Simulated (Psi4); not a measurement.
# CHClGaNO (SMILES O=C=[N][GaH][Cl]) at B3LYP/6-31G(d) (spherical functions)

Aim: the vertical ionisation energy of CHClGaNO at B3LYP/6-31G* (spherical functions), from 2 runs. 

Program for the calculation: Psi4 1.11.

2 further runs of the same task are left out: 2 set aside as unsound or not needed. Runs told in other sessions of the task aren't counted.

### 1 The structure to begin with

The species is CHClGaNO (6 atoms), meant as a singlet with charge 0. As SMILES, `O=C=[N][GaH][Cl]`. The coordinates come from a PBE0-D4/def2-TZVP relaxation. This is one conformer, not always the lowest.

Bond lengths: O1–C2 1.163 Å, C2–N3 1.203 Å, N3–Ga4 1.824 Å, Ga4–Cl5 2.132 Å, Ga4–H6 1.540 Å. Angles: O1–C2–N3 176.4°, C2–N3–Ga4 142.4°, N3–Ga4–Cl5 115.2°, N3–Ga4–H6 121.8°, Cl5–Ga4–H6 123.0°.

### 2 Energy and gradient at B3LYP/6-31G(d) (spherical functions)

Input file input.in:

```
memory 2200 MB

molecule molecule1 {
  0 1
  O     -1.32318623    -4.96355464    -1.31657219
  C     -1.30731253    -2.80813302    -0.88363594
  N     -1.43014473    -0.57579955    -0.46846311
  Ga     0.46959694     2.12480805     0.52099749
  Cl     4.34145680     1.31260377     1.28085637
  H     -0.67066380     4.78932189     0.77988997
  units au
  symmetry c1
  no_reorient
  no_com
}

set basis 6-31G*
set puream true
set e_convergence 1e-09
set d_convergence 1e-08
set scf_type pk
set dft_radial_points 99
set dft_spherical_points 590

e, wfn = gradient("b3lyp", return_wfn=True)
oeprop(wfn, "DIPOLE", "MULLIKEN_CHARGES", "LOWDIN_CHARGES")
```

Run with:

```sh
$ psi4 input.in input.out -n 1
```

input.out:

```text
Psi4 1.11 release

gradient() will perform analytic gradient computation.

   => Loading Basis Set <=

    Name: 6-31G*
    Role: ORBITAL
    Keyword: BASIS

         ---------------------------------------------------------
                                   SCF
                              RKS Reference
                        1 Threads,   2098 MiB Core
         ---------------------------------------------------------

  ==> Geometry <==

    Molecular point group: c1
    Full point group: C1

    Geometry (in Bohr), charge = 0, multiplicity = 1:

       Center              X                  Y                   Z               Mass
    ------------   -----------------  -----------------  -----------------  -----------------
         O           -1.323186230000    -4.963554640000    -1.316572190000    15.994914619570
         C           -1.307312530000    -2.808133020000    -0.883635940000    12.000000000000
         N           -1.430144730000    -0.575799550000    -0.468463110000    14.003074004430
         GA           0.469596940000     2.124808050000     0.520997490000    68.925573500000
         CL           4.341456800000     1.312603770000     1.280856370000    34.968852682000
         H           -0.670663800000     4.789321890000     0.779889970000     1.007825032230

  Running in c1 symmetry.

  Rotational constants: A =      0.15438  B =      0.04405  C =      0.03427 [cm^-1]
  Rotational constants: A =   4628.23539  B =   1320.47736  C =   1027.38674 [MHz]
  Nuclear repulsion =  378.168383066356114

  Charge       = 0
  Multiplicity = 1
  Electrons    = 70
  Nalpha       = 35
  Nbeta        = 35

  ==> Algorithm <==

  SCF Algorithm Type is PK.
  DIIS enabled.
  MOM disabled.
  Fractional occupation disabled.
  Guess Type is SAD.
  Energy threshold   = 1.00e-09
  Density threshold  = 1.00e-08
  Integral threshold = 1.00e-12

  ==> Primary Basis <==

  Basis Set: 6-31G*
    Blend: 6-31G*
    Number of shells: 40
    Number of basis functions: 94
    Number of Cartesian functions: 101
    Spherical Harmonics?: true
    Max angular momentum: 2

  ==> DFT Potential <==

   => LibXC <=

    Version 7.1.2

   => Composite Functional: B3LYP <=

    B3LYP Hyb-GGA Exchange-Correlation Functional

    Deriv               =              1
    GGA                 =           TRUE
    Meta                =          FALSE

    Exchange Hybrid     =           TRUE
    MP2 Hybrid          =          FALSE

   => Exchange Functionals <=

    0.0800   Slater exchange
    0.7200         Becke 88

   => Exact (HF) Exchange <=

    0.2000               HF

   => Correlation Functionals <=

    0.1900   Vosko, Wilk & Nusair (VWN5_RPA)
    0.8100   Lee, Yang & Parr

   => LibXC Density Thresholds  <==

    XC_HYB_GGA_XC_B3LYP:  1.00E-15

   => Molecular Quadrature <=

    Radial Scheme          =       TREUTLER
    Pruning Scheme         =           NONE
    Nuclear Scheme         =       TREUTLER

    Blocking Scheme        =         OCTREE
    BS radius alpha        =              1
    Pruning alpha          =              1
    Radial Points          =             99
    Spherical Points       =            590
    Total Points           =         335949
    Total Blocks           =           2509
    Max Points             =            256
    Max Functions          =             90
    Weights Tolerance      =       1.00E-15

  ==> Integral Setup <==

  Using in-core PK algorithm.
   Calculation information:
      Number of atoms:                   6
      Number of AO shells:              40
      Number of primitives:            119
      Number of atomic orbitals:       101
      Number of basis functions:        94

      Integral cutoff                 1.00e-12
      Number of threads:                 1

  Performing in-core PK
  Using 19940690 doubles for integral storage.
  We computed 262104 shell quartets total.
  Whereas there are 336610 unique shell quartets.

  ==> DiskJK: Disk-Based J/K Matrices <==

    J tasked:                  Yes
    K tasked:                  Yes
    wK tasked:                  No
    Memory [MiB]:              952
    Schwarz Cutoff:          1E-12

  Cached 100.0% of DFT collocation blocks in 0.607 [GiB].

  Minimum eigenvalue in the overlap matrix is 2.9307560798E-03.
  Reciprocal condition number of the overlap matrix is 7.0103245494E-04.
    Using symmetric orthogonalization.

  ==> Pre-Iterations <==

  SCF Guess: Superposition of Atomic Densities via on-the-fly atomic UHF (no occupation information).

   -------------------------
    Irrep   Nso     Nmo
   -------------------------
     A         94      94
   -------------------------
    Total      94      94
   -------------------------

  ==> Iterations <==

                        Total Energy        Delta E     RMS |[F,P]|

   @RKS iter SAD: -2550.06364578297871   -2.55006e+03   0.00000e+00
   @RKS iter   1: -2551.48800818644349   -1.42436e+00   3.23967e-02 ADIIS/DIIS
   @RKS iter   2: -2503.12940024064210    4.83586e+01   9.01138e-02 ADIIS/DIIS
   @RKS iter   3: -2551.98773202535995   -4.88583e+01   3.13366e-02 ADIIS/DIIS
   @RKS iter   4: -2553.53838863016563   -1.55066e+00   3.25523e-03 ADIIS/DIIS
   @RKS iter   5: -2553.53292289920682    5.46573e-03   3.65556e-03 ADIIS/DIIS
   @RKS iter   6: -2553.57397370318859   -4.10508e-02   9.75049e-04 ADIIS/DIIS
   @RKS iter   7: -2553.57730816639196   -3.33446e-03   2.85904e-04 ADIIS/DIIS
   @RKS iter   8: -2553.57761203365271   -3.03867e-04   5.48013e-05 DIIS
   @RKS iter   9: -2553.57762474112496   -1.27075e-05   8.78074e-06 DIIS
   @RKS iter  10: -2553.57762506646804   -3.25343e-07   1.84419e-06 DIIS
   @RKS iter  11: -2553.57762508341784   -1.69498e-08   3.62219e-07 DIIS
   @RKS iter  12: -2553.57762508394717   -5.29326e-10   1.65155e-07 DIIS
   @RKS iter  13: -2553.57762508409678   -1.49612e-10   3.18862e-08 DIIS
   @RKS iter  14: -2553.57762508409633    4.54747e-13   4.53788e-09 DIIS
  Energy and wave function converged.

  ==> Post-Iterations <==

   Electrons on quadrature grid:
      Ntotal   =   69.9999999874 ; deviation = -1.256e-08

    Orbital Energies [Eh]
    ---------------------

    Doubly Occupied:

       1A   -372.616421     2A   -101.525940     3A    -46.008933
       4A    -40.766257     5A    -40.762619     6A    -40.761896
       7A    -19.202856     8A    -14.356314     9A    -10.332156
      10A     -9.459294    11A     -7.219427    12A     -7.214511
      13A     -7.213399    14A     -5.581518    15A     -3.868689
      16A     -3.861574    17A     -3.859075    18A     -1.116447
      19A     -0.946745    20A     -0.906846    21A     -0.897979
      22A     -0.895858    23A     -0.895508    24A     -0.890317
      25A     -0.811210    26A     -0.563180    27A     -0.506062
      28A     -0.467338    29A     -0.466066    30A     -0.429872
      31A     -0.377129    32A     -0.343304    33A     -0.330873
      34A     -0.311169    35A     -0.308869

    Virtual:

      36A     -0.075333    37A     -0.040148    38A      0.018765
      39A      0.036120    40A      0.064508    41A      0.067297
      42A      0.090562    43A      0.125718    44A      0.163534
      45A      0.201400    46A      0.207896    47A      0.348637
      48A      0.357247    49A      0.413542    50A      0.420905
      51A      0.456463    52A      0.479606    53A      0.485577
      54A      0.539642    55A      0.550185    56A      0.559031
      57A      0.604791    58A      0.704610    59A      0.763617
      60A      0.789390    61A      0.832474    62A      0.833053
      63A      0.872998    64A      0.876398    65A      0.907093
      66A      0.951273    67A      0.960360    68A      1.038298
      69A      1.051820    70A      1.136523    71A      1.180473
      72A      1.240036    73A      1.397850    74A      1.419964
      75A      1.444277    76A      1.447570    77A      1.612592
      78A      1.750795    79A      1.819560    80A      1.912796
      81A      2.034105    82A      2.040525    83A      2.096361
      84A      2.143527    85A      2.578526    86A      2.778652
      87A      2.812284    88A      2.822065    89A      2.882265
      90A      2.940045    91A      2.944531    92A      2.984229
      93A      3.123410    94A      3.304864

    Final Occupation by Irrep:
              A
    DOCC [    35 ]
    NA   [    35 ]
    NB   [    35 ]

  @RKS Final Energy: -2553.57762508409633

   => Energetics <=

    Nuclear Repulsion Energy =            378.1683830663561139
    One-Electron Energy =               -4300.3204099108570517
    Two-Electron Energy =                1468.9854247113289603
    DFT Exchange-Correlation Energy =    -100.4110229509243339
    Empirical Dispersion Energy =           0.0000000000000000
    VV10 Nonlocal Energy =                  0.0000000000000000
    Total Energy =                      -2553.5776250840963257

Computation Completed

Properties will be evaluated at   0.000000,   0.000000,   0.000000 [a0]

Properties computed using the SCF density matrix

 Multipole Moments:

 ------------------------------------------------------------------------------------
     Multipole            Electronic (a.u.)      Nuclear  (a.u.)        Total (a.u.)
 ------------------------------------------------------------------------------------

 L = 1.  Multiply by 2.5417464519 to convert [e a0] to [Debye]
 Dipole X            :        -59.5439187           59.2512288           -0.2926899
 Dipole Y            :        -31.5214825           32.3848034            0.8633210
 Dipole Z            :        -19.4895946           19.5917355            0.1021409
 Magnitude           :                                                    0.9172913

 ------------------------------------------------------------------------------------

	total time  =         13 seconds =       0.22 minutes

         ------------------------------------------------------------
                                   SCF GRAD
         ------------------------------------------------------------

  ==> Geometry <==

    Molecular point group: c1
    Full point group: C1

    Geometry (in Bohr), charge = 0, multiplicity = 1:

       Center              X                  Y                   Z               Mass
    ------------   -----------------  -----------------  -----------------  -----------------
         O           -1.323186230000    -4.963554640000    -1.316572190000    15.994914619570
         C           -1.307312530000    -2.808133020000    -0.883635940000    12.000000000000
         N           -1.430144730000    -0.575799550000    -0.468463110000    14.003074004430
         GA           0.469596940000     2.124808050000     0.520997490000    68.925573500000
         CL           4.341456800000     1.312603770000     1.280856370000    34.968852682000
         H           -0.670663800000     4.789321890000     0.779889970000     1.007825032230

  Nuclear repulsion =  378.168383066356114

  ==> Basis Set <==

  Basis Set: 6-31G*
    Blend: 6-31G*
    Number of shells: 40
    Number of basis functions: 94
    Number of Cartesian functions: 101
    Spherical Harmonics?: true
    Max angular momentum: 2

  ==> DirectJKGrad: Integral-Direct SCF Gradients <==

    Gradient:                    1
    J tasked:                  Yes
    K tasked:                  Yes
    wK tasked:                  No
    Integrals threads:           1
    Schwarz Cutoff:          1E-12

  ==> DFT Potential <==

   => LibXC <=

    Version 7.1.2

   => Composite Functional: B3LYP <=

    B3LYP Hyb-GGA Exchange-Correlation Functional

    Deriv               =              1
    GGA                 =           TRUE
    Meta                =          FALSE

    Exchange Hybrid     =           TRUE
    MP2 Hybrid          =          FALSE

   => Exchange Functionals <=

    0.0800   Slater exchange
    0.7200         Becke 88

   => Exact (HF) Exchange <=

    0.2000               HF

   => Correlation Functionals <=

    0.1900   Vosko, Wilk & Nusair (VWN5_RPA)
    0.8100   Lee, Yang & Parr

   => LibXC Density Thresholds  <==

    XC_HYB_GGA_XC_B3LYP:  1.00E-15

   => Molecular Quadrature <=

    Radial Scheme          =       TREUTLER
    Pruning Scheme         =           NONE
    Nuclear Scheme         =       TREUTLER

    Blocking Scheme        =         OCTREE
    BS radius alpha        =              1
    Pruning alpha          =              1
    Radial Points          =             99
    Spherical Points       =            590
    Total Points           =         335949
    Total Blocks           =           2509
    Max Points             =            256
    Max Functions          =             90
    Weights Tolerance      =       1.00E-15

  -Total Gradient:
     Atom            X                  Y                   Z
    ------   -----------------  -----------------  -----------------
       1        0.000497291079     0.025837484205     0.005259892466
       2       -0.001620523440    -0.004212564540    -0.001219935777
       3        0.005016337687    -0.016459853079    -0.002084947557
       4        0.004428643438    -0.003827248964     0.000290806783
       5       -0.009357089309     0.001449068364    -0.001938138122
       6        0.001030496135    -0.002792328970    -0.000309922376

	total time  =          9 seconds =       0.15 minutes

Properties will be evaluated at   0.000000,   0.000000,   0.000000 [a0]
OEProp: No title given, name of density matrix used for the following properties is 'SCF density'

 Multipole Moments:

 ------------------------------------------------------------------------------------
     Multipole            Electronic (a.u.)      Nuclear  (a.u.)        Total (a.u.)
 ------------------------------------------------------------------------------------

 L = 1.  Multiply by 2.5417464519 to convert [e a0] to [Debye]
 Dipole X            :        -59.5439187           59.2512288           -0.2926899
 Dipole Y            :        -31.5214825           32.3848034            0.8633210
 Dipole Z            :        -19.4895946           19.5917355            0.1021409
 Magnitude           :                                                    0.9172913

 ------------------------------------------------------------------------------------
  Mulliken Charges: (a.u.)
   Center  Symbol    Alpha    Beta     Spin     Total
       1     O     4.16309  4.16309  0.00000 -0.32617
       2     C     2.72315  2.72315  0.00000  0.55370
       3     N     3.69816  3.69816  0.00000 -0.39631
       4    GA    15.41145 15.41145  0.00000  0.17711
       5    CL     8.55645  8.55645  0.00000 -0.11291
       6     H     0.44770  0.44770  0.00000  0.10459

   Total alpha = 35.00000, Total beta = 35.00000, Total charge = -0.00000

  Lowdin Charges: (a.u.)
   Center  Symbol    Alpha    Beta     Spin     Total
       1     O     4.05224  4.05224  0.00000 -0.10449
       2     C     2.90889  2.90889  0.00000  0.18221
       3     N     3.61548  3.61548  0.00000 -0.23096
       4    GA    15.41831 15.41831  0.00000  0.16338
       5    CL     8.52266  8.52266  0.00000 -0.04532
       6     H     0.48241  0.48241  0.00000  0.03518

  Total alpha = 35.00000, Total beta = 35.00000, Total charge =  0.00000

    Psi4 run time: 0:00:21.87
```

Run time: 23 s. Hardware: 1 thread of Intel Xeon Platinum 8488C (Sapphire Rapids), shared host; peak memory 1 GiB.

(Continued in part 2 of 2.)
